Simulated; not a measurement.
# ThS (antiNiAs): from the first guess to the electronic structure, part 2 of 4

What volume does ThS (antiNiAs) take, and is it a metal or an insulator at this level? The pressure is brought towards zero step by step, and the electronic structure follows. The cell was built by placing the elements on the sites of a structure type; the runs don't test whether it is the stable form.

DFT PBEsol, scalar-relativistic, plane waves, PAW.

**4. Next volume: 26.550 Å³/atom, shape and atoms relaxed (PBEsol, 6×6×4 mesh)**

The input, input.yaml:

```yaml
crystal:
  lattice:
    - [4.0722246813, 0.0, 0.0]
    - [-2.0361123406, 3.526650024, 0.0]
    - [0.0, 0.0, 7.3948064215]
  atoms:
    - { symbol: Th, position: [0.3333333333, 0.6666666667, 0.25] }
    - { symbol: Th, position: [0.6666666667, 0.3333333333, 0.75] }
    - { symbol: S, position: [0.0, 0.0, 0.0] }
    - { symbol: S, position: [0.0, 0.0, 0.5] }
basis:
  ecutwfc: 420
  ecutrho_ratio: 4
kpoints:
  mp_grid: { grid: [6, 6, 4] }
hamiltonian:
  xc: pbesol
scf:
  occupations: { method: gaussian, width: 0.05 }
output:
  forces: true
  stress: true
  eigenvalues: true
relax:
  f_tol: 0.04
  max_steps: 40
  cell: { stress_tol: 0.4, fix: [volume] }
```

On the command line:

```sh
dft run input.yaml --threads 4 --pin off --max-ram 4096MiB --backend cpu --events-out ev --progress --plain --runs-dir out
```

Log:

```text
Warning: RAYON_NUM_THREADS=4 ignored (pool sized by the plan → 4); use --threads N
Engine: dft, aarch64-unknown-linux-gnu
Pseudopotentials: kind: paw
Pseudopotential: Th, paw, valence charge 12, recommended cutoff 420 eV (normal), Th.paw
Pseudopotential: S, paw, valence charge 6, recommended cutoff 420 eV (normal), S.paw
Functional definition: PBEsol
  exchange = pbesol_x
  correlation = pbesol_c
Crystal: 4 atoms, lattice volume = 106.199 Å³
Basis set: ecut = 420 eV, 2077 PW (Γ), exchange–correlation on 60×60×100 points (8 copies of the dense FFT grid, shifted against one another)
Bands: 22, of which v1, the nominal top of the filled ones, is band 18 counted from 1 (17 counted from 0)
Symmetry: 24 space group operations
Space group: P63/mmc (ITA 194), of the structure as read, at distance tolerance 4.7e-5 Å
k-points: 21 of 144
Non-local potential: Th, projectors of the file, l = 0: 3, l = 1: 2, l = 2: 2, l = 3: 3
Non-local potential: S, projectors of the file, l = 0: 2, l = 1: 2, l = 2: 2
PAW form: soft (Blöchl's): semilocal exchange-correlation on the pseudo side does not see the compensation charge
PAW frozen core: Th, regenerated for the run's functional, and the local potential with it (the file was generated under x = pbe(κ = 0.804, μ = 0.2195149727645171), c = pbe(β = 0.06672455060314922))
PAW frozen core: S, regenerated for the run's functional, and the local potential with it (the file was generated under x = pbe(κ = 0.804, μ = 0.2195149727645171), c = pbe(β = 0.06672455060314922))
PAW one-centre angular grid: Th, 590 points (default); XC on 64 Gauss nodes
PAW one-centre angular grid: S, 110 points (default); XC on 64 Gauss nodes
Initial density: superposition of atomic densities (neutral atoms: chi_scale 0, normalization atom), corrected by the library's trained network
Initial wavefunctions: pseudopotential atomic-orbital guess
Functional: x = pbesol(κ = 0.804, μ = 0.12345679012345678), c = pbesol(β = 0.046)
SCF iter   1: F=—  HF=-27888.736903 eV  |F-HF|=—  |Δ(HF+E_count)|=         —  Δρ=5.03e-3  dr2=2.40e-2  ethr=1.77e-3  ⟨swp⟩=6.5  Hψ=2294  notcnv=0
preconditioner: auto → Resta (q_TF=auto, 2.278 Å⁻¹)  ε∞=4.3  [insulator: Δε(μ)=0.065 eV  Ē_g=11.208 eV  σ=0.050 eV  W_gap=0.60  n_scr=22 (ndim 8)  ℏωp=20.4 eV  f_vac=0.000  D(μ)=2.50/eV (n_scr^D=22)  ε∞_Penn≈4.3]
SCF iter   2: F=—  HF=-27888.733136 eV  |F-HF|=—  |Δ(HF+E_count)|=   3.77e-3  Δρ=2.51e-3  dr2=4.51e-3  ethr=6.67e-5  ⟨swp⟩=2.3  Hψ=931  notcnv=0
SCF iter   3: F=—  HF=-27888.733540 eV  |F-HF|=—  |Δ(HF+E_count)|=   4.04e-4  Δρ=5.73e-4  dr2=2.92e-4  ethr=1.25e-5  ⟨swp⟩=3.0  Hψ=932  notcnv=0
SCF iter   4: F=—  HF=-27888.733569 eV  |F-HF|=—  |Δ(HF+E_count)|=   2.93e-5  Δρ=1.41e-4  dr2=1.65e-5  ethr=8.11e-7  ⟨swp⟩=2.0  Hψ=628  notcnv=0
SCF iter   5: F=—  HF=-27888.733611 eV  |F-HF|=—  |Δ(HF+E_count)|=   4.13e-5  Δρ=2.24e-5  dr2=5.64e-7  ethr=4.58e-8  ⟨swp⟩=2.7  Hψ=818  notcnv=0
SCF iter   6: F=-27888.733611 eV  HF=-27888.733611 eV  |F-HF|=1.88e-9  |Δ(HF+E_count)|=   7.90e-8  Δρ=4.06e-6  dr2=1.64e-8  ethr=2.78e-10  ⟨swp⟩=8.1  Hψ=2361  notcnv=0
SCF 1 converged in 6 iterations: F = -27888.733611 eV  dr2 = 1.64e-8
relax step   1: F+E_penalty+E_count = -27888.73361082 eV  Δ(F+E_penalty+E_count) = +0.000e0 eV  max|allowed force component| = 1.110e-16 eV/Å  Δτ_max = 0.0000 Å  P = -12.549 GPa  Ω = 106.199 Å³  fix = [volume]  reactions: volume -12.549 GPa  (6 SCF iters, dr2 threshold 1.00e-7 eV, accepted)
Initial density: handed on by an earlier stage of this run
Initial wavefunctions: pseudopotential atomic-orbital guess (no wavefunctions were taken with the density)
iter 1 solved again at ethr=3.77e-7 eV; its pass at ethr=3.10e-3 eV (dr2=1.36e-4 eV) is discarded
SCF iter   1: F=—  HF=-27888.733575 eV  |F-HF|=—  |Δ(HF+E_count)|=         —  Δρ=4.07e-6  dr2=1.44e-8  ethr=3.77e-7  ⟨swp⟩=4.2  Hψ=3861  notcnv=0
eigensolver tolerance schedule: the retry pair's looser diagonalisation over-reported the residual by 9406.51 of it (diagonalisation noise at an unbounded share of the residual, at the tolerance the schedule requests for it); recorded, not acted on — ethr = c·dr2/N_el stays at c = 1.0e-1
preconditioner: auto → Resta (q_TF=auto, 2.278 Å⁻¹)  ε∞=4.3  [insulator: Δε(μ)=0.052 eV  Ē_g=11.223 eV  σ=0.050 eV  W_gap=0.53  n_scr=22 (ndim 8)  ℏωp=20.4 eV  f_vac=0.000  D(μ)=3.01/eV (n_scr^D=22)  ε∞_Penn≈4.3]
SCF iter   2: F=—  HF=-27888.733611 eV  |F-HF|=—  |Δ(HF+E_count)|=   3.54e-5  Δρ=2.36e-6  dr2=5.23e-9  ethr=4.01e-11  ⟨swp⟩=3.5  Hψ=1028  notcnv=0
SCF iter   3: F=-27888.733611 eV  HF=-27888.733611 eV  |F-HF|=9.68e-10  |Δ(HF+E_count)|=   1.48e-9  Δρ=9.51e-7  dr2=1.27e-9  ethr=7.11e-12  ⟨swp⟩=7.2  Hψ=1967  notcnv=0
SCF 2 converged in 3 iterations: F = -27888.733611 eV  dr2 = 1.27e-9
relax step   2: F+E_penalty+E_count = -27888.73361083 eV  Δ(F+E_penalty+E_count) = -3.609e-9 eV  max|allowed force component| = 9.714e-17 eV/Å  Δτ_max = 0.0000 Å  P = -12.549 GPa  Ω = 106.199 Å³  fix = [volume]  reactions: volume -12.549 GPa  stress off target by 2.48e-1 GPa on what of the cell is left free  SCF on the basis re-selected at this cell (its energy is not comparable with the rows above)  (3 SCF iters)
basis re-selected at this cell: Δ(F+E_penalty+E_count) = -3.609e-9 eV, ΔP = +0.000 GPa vs the last step (what re-selecting the basis moved, of the pressure what is left beyond the Pulay correction that the steps carried, after the strain that the cell walked since its last selection, with what the two solves' SCF thresholds leave and, on support functions, any second-order correction that the steps lacked; it is no measure of the basis error at this ecutwfc). This SCF's stress stands 2.48e-1 GPa from its target on what of the cell is left free (relax.cell.stress_tol is 4.00e-1 GPa) and its largest allowed force component is 9.71e-17 eV/Å (relax.f_tol is 4.00e-2 eV/Å): within both
SCF converged after 3 iterations
Free energy (F): -27888.733611 eV
Harris-Foulkes:  -27888.733611 eV  (|F-HF|=9.68e-10)
Internal energy: -27888.729844 eV  (E = F + TS)
E sigma→0 (E₀):  -27888.731728 eV
Entropy (-TS):   -0.003767 eV (-0.942 meV/atom)
Fermi energy:    12.697516 eV
--- Per-component energies (eV) ---
  E_band       = -37.852342
  E_kinetic    = 658.687804
  E_local      = -915.610701  (includes V_loc(G=0)·N_el)
  E_nonlocal   = 378.338307
  E_hartree    = 237.583882
  E_xc         = -961.819476
  E_vxc        = -527.486950  (∫ρ·V_xc dr)
  E_paw        = -24917.562072  (= ΣΔE_a)
  E_vpaw       = -106.948693  (= ΣTr[D̂ρ^β])
  E_aug_tail   = 0.000002  (compensation charges beyond the density's cutoff)
  E_ewald      = -2368.746146
  E_core_change = 0.398556  (= ΣΔE_core)
  E_smearing   = -0.003767  (= −TS)
  E_closure    = -0.000000  (closes the sum)
  Σ components = -27888.733611   (vs F -27888.733611, Δ=0.00e0)
--- Forces (eV/Å), atoms counted from 1 ---
  atom   1  Th    -0.00000000     0.00000000     0.00000000
  atom   2  Th     0.00000000    -0.00000000     0.00000000
  atom   3  S      0.00000000    -0.00000000     0.00000000
  atom   4  S      0.00000000    -0.00000000     0.00000000
  max |Σ_I F_I| component: 1.85e-17 eV/Å
--- Stress (GPa, compression-positive) ---
      -12.672737       0.000000       0.000000
        0.000000     -12.672737       0.000000
        0.000000       0.000000     -12.301353
  P = ⅓ Tr σ = -12.5489 GPa (-125.489 kbar)
--- Band table (eV; the first three rows and the last of 21) ---
  k-point 0: bands = ["-27.6036", "-27.5850", "-6.3197", "-5.4413", "-5.2002", "-5.2002", "-5.1722", "-5.1722", "-1.7451", "-0.1096", "6.0164", "8.3837", "8.3837", "8.4621", "8.4621", "9.3477", "11.4514", "11.8454", "12.6093", "12.7287", "12.7287", "13.3667"]
  k-point 1: bands = ["-27.6009", "-27.5877", "-6.2146", "-5.6024", "-5.1961", "-5.1961", "-5.1763", "-5.1763", "-1.4953", "-0.3549", "6.3872", "8.3816", "8.3816", "8.4365", "8.4365", "8.5594", "11.9306", "12.2950", "12.6643", "12.9199", "12.9199", "13.4902"]
  k-point 2: bands = ["-27.5943", "-27.5943", "-5.9347", "-5.9347", "-5.1862", "-5.1862", "-5.1862", "-5.1862", "-0.9233", "-0.9233", "7.3405", "7.3405", "8.3955", "8.3955", "8.3955", "8.3955", "12.6093", "12.6093", "12.9714", "12.9714", "13.3415", "13.3415"]
  k-point 20: bands = ["-27.5598", "-27.5598", "-5.8938", "-5.8938", "-5.7428", "-5.7428", "-5.4447", "-5.4447", "-0.7795", "-0.7795", "6.8238", "6.8238", "7.9717", "7.9717", "8.7793", "8.7793", "12.6535", "12.6535", "13.0756", "13.0756", "13.7897", "13.7897"]
--- Relaxed structure (1 steps of the walk, 1 accepted, 1 SCFs on fresh bases) ---
  F+E_penalty+E_count = -27888.73361083 eV   max|allowed force component| = 9.714e-17 eV/Å   (the final SCF, on the basis selected at the relaxed cell)
  cell:  # Å, volume = 106.1991 Å³
    - [4.072224681344, -2.886752989683319e-11, 0.0]
    - [-2.036112340647, 3.526650023976328, 0.0]
    - [0.0, 0.0, 7.3948064215]
  atoms:
    - { symbol: Th, position: [0.3333333333333333, 0.6666666666666669, 0.25] }
    - { symbol: Th, position: [0.6666666666666669, 0.33333333333333337, 0.7500000000000001] }
    - { symbol: S, position: [0.0, 0.0, 0.0] }
    - { symbol: S, position: [0.0, 0.0, 0.5] }
```

Wall time 2.2 s (4 threads of Arm Neoverse V2, shared host); peak memory 0.49 GiB.

The steps of the relaxation:

```tsv
step	energy from step 1 (meV/atom)	largest force component (eV/Å)	pressure (GPa)	volume (Å³/atom)
1	0.0	0.000	-12.55	26.550
2	0.0	0.000	-12.55	26.550
```

Step 1 is the start. Step 2 repeats the geometry before it on a plane-wave basis chosen anew for the final cell, which leaves the energy as it was. The run keeps the 24 symmetry operations that it found, so it can't reach a distortion that breaks them.

Read off: volume 26.550 Å³/atom, pressure -12.55 GPa, no gap.

**5. Volume 25.222 Å³/atom, shape and atoms relaxed (PBEsol, 6×6×4 mesh)**

Changes to input.yaml since step 4:

```diff
@@ -2,5 +2,5 @@
   lattice:
-    - [4.0722246813, 0.0, 0.0]
-    - [-2.0361123406, 3.526650024, 0.0]
-    - [0.0, 0.0, 7.3948064215]
+    - [4.0031905876, 0.0, 0.0]
+    - [-2.0015952938, 3.4668647451, 0.0]
+    - [0.0, 0.0, 7.2694465017]
   atoms:
```

On the command line:

```sh
dft run input.yaml --threads 4 --pin off --max-ram 4096MiB --backend cpu --events-out ev --progress --plain --runs-dir out
```

Log:

```text
Warning: RAYON_NUM_THREADS=4 ignored (pool sized by the plan → 4); use --threads N
[... 7 set-up lines as earlier in the session ...]
Crystal: 4 atoms, lattice volume = 100.889 Å³
Basis set: ecut = 420 eV, 1981 PW (Γ), exchange–correlation on 54×54×100 points (8 copies of the dense FFT grid, shifted against one another)
Bands: 22, of which v1, the nominal top of the filled ones, is band 18 counted from 1 (17 counted from 0)
[... 2 set-up lines as earlier in the session ...]
k-points: 21 of 144
[... 10 set-up lines as earlier in the session ...]
SCF iter   1: F=—  HF=-27889.101052 eV  |F-HF|=—  |Δ(HF+E_count)|=         —  Δρ=4.89e-3  dr2=2.10e-2  ethr=1.77e-3  ⟨swp⟩=6.1  Hψ=2280  notcnv=0
preconditioner: auto → Kerker (q_TF=auto, 2.298 Å⁻¹)  [metal: Δε(μ)=0.021 eV  Ē_g=11.277 eV  σ=0.050 eV  W_gap=0.23  n_scr=22 (ndim 8)  ℏωp=20.9 eV  f_vac=0.000  D(μ)=3.77/eV (n_scr^D=36)]
SCF iter   2: F=—  HF=-27889.097425 eV  |F-HF|=—  |Δ(HF+E_count)|=   3.63e-3  Δρ=2.68e-3  dr2=6.03e-3  ethr=5.84e-5  ⟨swp⟩=3.1  Hψ=1030  notcnv=0
SCF iter   3: F=—  HF=-27889.097364 eV  |F-HF|=—  |Δ(HF+E_count)|=   6.09e-5  Δρ=3.93e-4  dr2=2.26e-4  ethr=1.67e-5  ⟨swp⟩=2.1  Hψ=724  notcnv=0
SCF iter   4: F=—  HF=-27889.097353 eV  |F-HF|=—  |Δ(HF+E_count)|=   1.08e-5  Δρ=1.37e-4  dr2=2.24e-5  ethr=6.29e-7  ⟨swp⟩=2.2  Hψ=687  notcnv=0
SCF iter   5: F=—  HF=-27889.097401 eV  |F-HF|=—  |Δ(HF+E_count)|=   4.77e-5  Δρ=2.78e-5  dr2=1.08e-6  ethr=6.21e-8  ⟨swp⟩=2.8  Hψ=807  notcnv=0
SCF iter   6: F=-27889.097401 eV  HF=-27889.097401 eV  |F-HF|=2.92e-8  |Δ(HF+E_count)|=   1.84e-8  Δρ=5.93e-6  dr2=5.67e-8  ethr=2.78e-10  ⟨swp⟩=8.0  Hψ=2308  notcnv=0
SCF 1 converged in 6 iterations: F = -27889.097401 eV  dr2 = 5.67e-8
relax step   1: F+E_penalty+E_count = -27889.09740068 eV  Δ(F+E_penalty+E_count) = +0.000e0 eV  max|allowed force component| = 6.476e-17 eV/Å  Δτ_max = 0.0000 Å  P = -9.220 GPa  Ω = 100.889 Å³  fix = [volume]  reactions: volume -9.220 GPa  (6 SCF iters, dr2 threshold 1.00e-7 eV, accepted)
[... 11 lines left out ...]
relax step   2: F+E_penalty+E_count = -27889.09901632 eV  Δ(F+E_penalty+E_count) = -1.616e-3 eV  max|allowed force component| = 8.558e-17 eV/Å  Δτ_max = 0.0000 Å  P = -9.276 GPa  Ω = 100.889 Å³  energy of the carried Pulay correction = -7.752e-6 eV  fix = [volume]  reactions: volume -9.276 GPa  (5 SCF iters, dr2 threshold 4.00e-7 eV, accepted)
[... 8 lines left out ...]
relax step   3: F+E_penalty+E_count = -27889.09902792 eV  Δ(F+E_penalty+E_count) = -1.160e-5 eV  max|allowed force component| = 8.789e-17 eV/Å  Δτ_max = 0.0000 Å  P = -9.276 GPa  Ω = 100.889 Å³  fix = [volume]  reactions: volume -9.276 GPa  stress off target by 4.30e-2 GPa on what of the cell is left free  SCF on the basis re-selected at this cell (its energy is not comparable with the rows above)  (3 SCF iters)
basis re-selected at this cell: Δ(F+E_penalty+E_count) = -1.160e-5 eV, ΔP = +0.001 GPa vs the last step (what re-selecting the basis moved, of the pressure what is left beyond the Pulay correction that the steps carried, after the strain that the cell walked since its last selection, with what the two solves' SCF thresholds leave and, on support functions, any second-order correction that the steps lacked; it is no measure of the basis error at this ecutwfc). This SCF's stress stands 4.30e-2 GPa from its target on what of the cell is left free (relax.cell.stress_tol is 4.00e-1 GPa) and its largest allowed force component is 8.79e-17 eV/Å (relax.f_tol is 4.00e-2 eV/Å): within both
SCF converged after 3 iterations
Free energy (F): -27889.099028 eV
Harris-Foulkes:  -27889.099028 eV  (|F-HF|=1.42e-10)
Internal energy: -27889.093430 eV  (E = F + TS)
E sigma→0 (E₀):  -27889.096229 eV
Entropy (-TS):   -0.005598 eV (-1.400 meV/atom)
Fermi energy:    13.441290 eV
--- Per-component energies (eV) ---
  E_band       = -10.277416
  E_kinetic    = 663.672560
  E_local      = -864.749325  (includes V_loc(G=0)·N_el)
  E_nonlocal   = 378.540830
  E_hartree    = 224.811052
  E_xc         = -964.032788
  E_vxc        = -530.397404  (∫ρ·V_xc dr)
  E_paw        = -24917.677824  (= ΣΔE_a)
  E_vpaw       = -106.966085  (= ΣTr[D̂ρ^β])
  E_aug_tail   = 0.000002  (compensation charges beyond the density's cutoff)
  E_ewald      = -2410.056493
  E_core_change = 0.398556  (= ΣΔE_core)
  E_smearing   = -0.005598  (= −TS)
  E_closure    = 0.000000  (closes the sum)
  Σ components = -27889.099028   (vs F -27889.099028, Δ=0.00e0)
--- Forces (eV/Å), atoms counted from 1 ---
  atom   1  Th     0.00000000    -0.00000000     0.00000000
  atom   2  Th     0.00000000     0.00000000    -0.00000000
  atom   3  S     -0.00000000    -0.00000000     0.00000000
  atom   4  S     -0.00000000    -0.00000000    -0.00000000
  max |Σ_I F_I| component: 2.78e-17 eV/Å
--- Stress (GPa, compression-positive) ---
       -9.254330      -0.000000      -0.000000
        0.000000      -9.254330      -0.000000
       -0.000000      -0.000000      -9.318788
  P = ⅓ Tr σ = -9.2758 GPa (-92.758 kbar)
--- Band table (eV; the first three rows and the last of 21) ---
  k-point 0: bands = ["-26.6772", "-26.6540", "-5.6238", "-4.5562", "-4.2605", "-4.2605", "-4.2309", "-4.2309", "-1.1523", "0.7745", "6.5864", "9.0852", "9.0852", "9.1431", "9.1431", "10.0377", "12.0249", "12.7039", "13.3459", "13.4710", "13.4710", "14.1931"]
  k-point 1: bands = ["-26.6738", "-26.6574", "-5.5012", "-4.7624", "-4.2562", "-4.2562", "-4.2352", "-4.2352", "-0.8479", "0.4881", "6.9811", "9.0795", "9.0795", "9.1200", "9.1200", "9.2272", "12.6055", "13.0653", "13.4056", "13.6715", "13.6715", "14.3232"]
  k-point 2: bands = ["-26.6656", "-26.6656", "-5.1698", "-5.1698", "-4.2457", "-4.2457", "-4.2457", "-4.2457", "-0.1727", "-0.1727", "7.9761", "7.9761", "9.0857", "9.0857", "9.0857", "9.0857", "13.3916", "13.3916", "13.6630", "13.6630", "14.1278", "14.1278"]
  k-point 20: bands = ["-26.6184", "-26.6184", "-5.1333", "-5.1333", "-4.9174", "-4.9174", "-4.5582", "-4.5582", "-0.0465", "-0.0465", "7.3886", "7.3886", "8.6348", "8.6348", "9.5463", "9.5463", "13.4351", "13.4351", "13.8591", "13.8591", "14.6193", "14.6193"]
--- Relaxed structure (2 steps of the walk, 2 accepted, 1 SCFs on fresh bases) ---
  F+E_penalty+E_count = -27889.09902792 eV   max|allowed force component| = 8.789e-17 eV/Å   (the final SCF, on the basis selected at the relaxed cell)
  cell:  # Å, volume = 100.8892 Å³
    - [3.985110221230033, 0.0, 0.0]
    - [-1.9925551106150166, 3.451206688466233, 0.0]
    - [0.0, 0.0, 7.335558807888516]
  atoms:
    - { symbol: Th, position: [0.33333333333333326, 0.6666666666666666, 0.25] }
    - { symbol: Th, position: [0.6666666666666667, 0.33333333333333326, 0.75] }
    - { symbol: S, position: [6.924724932878728e-35, 6.944062164245599e-36, 0.0] }
    - { symbol: S, position: [6.180204264456709e-35, -6.944062164245599e-36, 0.5] }
```

It took 3.1 s on 4 threads of Arm Neoverse V2, shared host; peak memory 0.49 GiB.

How the relaxation went:

```tsv
step	energy from step 1 (meV/atom)	largest force component (eV/Å)	pressure (GPa)	volume (Å³/atom)
1	0.0	0.000	-9.22	25.222
2	-0.4	0.000	-9.28	25.222
3	-0.4	0.000	-9.28	25.222
```

Step 1 is the start. Step 3 repeats the geometry before it on a plane-wave basis chosen anew for the final cell, which leaves the energy as it was.

In short: volume 25.222 Å³/atom, pressure -9.28 GPa, no gap.

[end of part 2 of 4]
